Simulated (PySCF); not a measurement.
# C3H6N2O3Ru (Ru(NH3)2(CO)3): the cost of one run

Computed with PySCF 2.14.0, with density-fitted response routines of our own, on a single molecule in the gas phase. Atoms are numbered from 0 throughout.

**1. The molecule as given**

15 atoms, charge 0, multiplicity 1; geometry from: GFN2-xTB. The atoms were then displaced at random by about 0.03 Å, so the start is not that level's minimum.

Bonds of the start (Å): Ru0–N1 2.39, Ru0–N5 2.53, Ru0–C9 1.79, Ru0–C11 1.95, Ru0–C13 1.78, N1–H2 1.04, N1–H3 0.97, N1–H4 1.00, N5–H6 0.99, N5–H7 1.06, N5–H8 1.00, C9–O10 1.14, C11–O12 1.17, C13–O14 1.19.

**2. Optimising the geometry at PBE0-D3(BJ)/def2-SVP**

The job: settings as JSON, then the geometry in Å.

```
{"job": {"xc": "PBE0", "basis": "def2-SVP", "d3": "d3bj", "grid": 1, "maxiter": 40, "shake": 0.03, "kind": "geom"}, "charge": 0, "multiplicity": 1}
Ru     0.625300    -0.052450     0.257590
N     -1.618130    -0.120500     1.081510
H     -2.151680    -0.977610     0.840210
H     -2.097150     0.687000     0.830740
H     -1.449550    -0.102060     2.064260
N     -0.392070     0.039660    -2.051650
H     -1.246980    -0.418860    -2.225650
H      0.383850    -0.472240    -2.564960
H     -0.406470     0.990200    -2.345700
C      2.395050     0.120310     0.084630
O      3.525730     0.182950    -0.026380
C      0.553030     1.809860     0.817400
O      0.404670     2.853030     1.324030
C      0.672270    -1.767900     0.735120
O      0.769360    -2.847510     1.222870
```

Command:

```sh
> OMP_NUM_THREADS=1 python probes_run.py task.json out
```

One launch serves the whole session: the jobs run in the order shown.

**Question.** How long does this first job take on 1 thread of Intel Xeon at 2.70GHz, shared host, and how much memory does it need?

About 7.4 min, with a peak of 0.73 GiB.
